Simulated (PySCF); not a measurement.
# C3H3O2Tb (Tb(mal)3+): the cost of one run

Method: PBE0, Tb lcecp-2-SVP with ECP53, O def2-SVP, C def2-SVP, H def2-SVP; scalar-relativistic core potentials, no spin–orbit coupling; program: PySCF 2.14.0.

1 further run of the same task is left out (for a known fault of the program).

**1. Where the work starts**

9 atoms, charge 3, spin multiplicity 1.

Bond lengths: Tb1–O2 2.320 Å, Tb1–O3 2.320 Å, O2–C4 1.270 Å, O3–C5 1.270 Å, C4–C6 1.405 Å, C4–H7 1.107 Å, C5–C6 1.405 Å, C5–H8 1.107 Å, C6–H9 1.080 Å. Angles: O2–Tb1–O3 74.2°, Tb1–O2–C4 135.6°, Tb1–O3–C5 135.6°, O2–C4–C6 125.3°, O2–C4–H7 115.6°, C6–C4–H7 119.1°, O3–C5–C6 125.3°, O3–C5–H8 115.6°, C6–C5–H8 119.1°, C4–C6–C5 124.0°, C4–C6–H9 118.0°, C5–C6–H9 118.0°.

Coordinates:

```
Tb    0.0000    0.0000    0.0000
O     1.4000    0.0000    1.8500
O    -1.4000    0.0000    1.8500
C     1.2400    0.0000    3.1100
C    -1.2400    0.0000    3.1100
C     0.0000    0.0000    3.7700
H     2.1700    0.0000    3.7100
H    -2.1700    0.0000    3.7100
H     0.0000    0.0000    4.8500
```

Formal oxidation states: Tb +4. Ligands: mal is a β-dialdehyde anion (malondialdehyde). Each metal's 7 4f electrons lie in its core potential, so multiplicities, spins and levels count the valence alone.

**2. SCF at the start, singlet**

File run.py (the lines that set the calculation):

```python
mol = gto.M(atom='''
Tb     0.00000     0.00000     0.00000
O      1.40000     0.00000     1.85000
O     -1.40000     0.00000     1.85000
C      1.24000     0.00000     3.11000
C     -1.24000     0.00000     3.11000
C      0.00000     0.00000     3.77000
H      2.17000     0.00000     3.71000
H     -2.17000     0.00000     3.71000
H      0.00000     0.00000     4.85000''',
    basis={'Tb': 'lcecp-2-SVP', 'O': 'def2-SVP', 'C': 'def2-SVP', 'H': 'def2-SVP'},
    ecp={'Tb': 'lcecp-2-SVP'},
    charge=3, spin=0)
mf = dft.RKS(mol, xc='PBE0')
mf.grids.atom_grid = (50, 194)  # f atoms: unpruned, at least (60, 302)
mf = mf.density_fit()  # fitting sets: Tb AutoAux, O def2-universal-JKFIT, C def2-universal-JKFIT, H def2-universal-JKFIT
mf.conv_tol = 1e-08; mf.max_cycle = 55
mf.kernel(dm0)  # dm0: free metal ions and neutral atoms
```

The run is started by

```
> OMP_NUM_THREADS=2 python run.py
```

What time and memory should one allow on 2 threads of Arm Neoverse V2, shared host?

About 3.8 s, with a peak of 0.67 GiB.
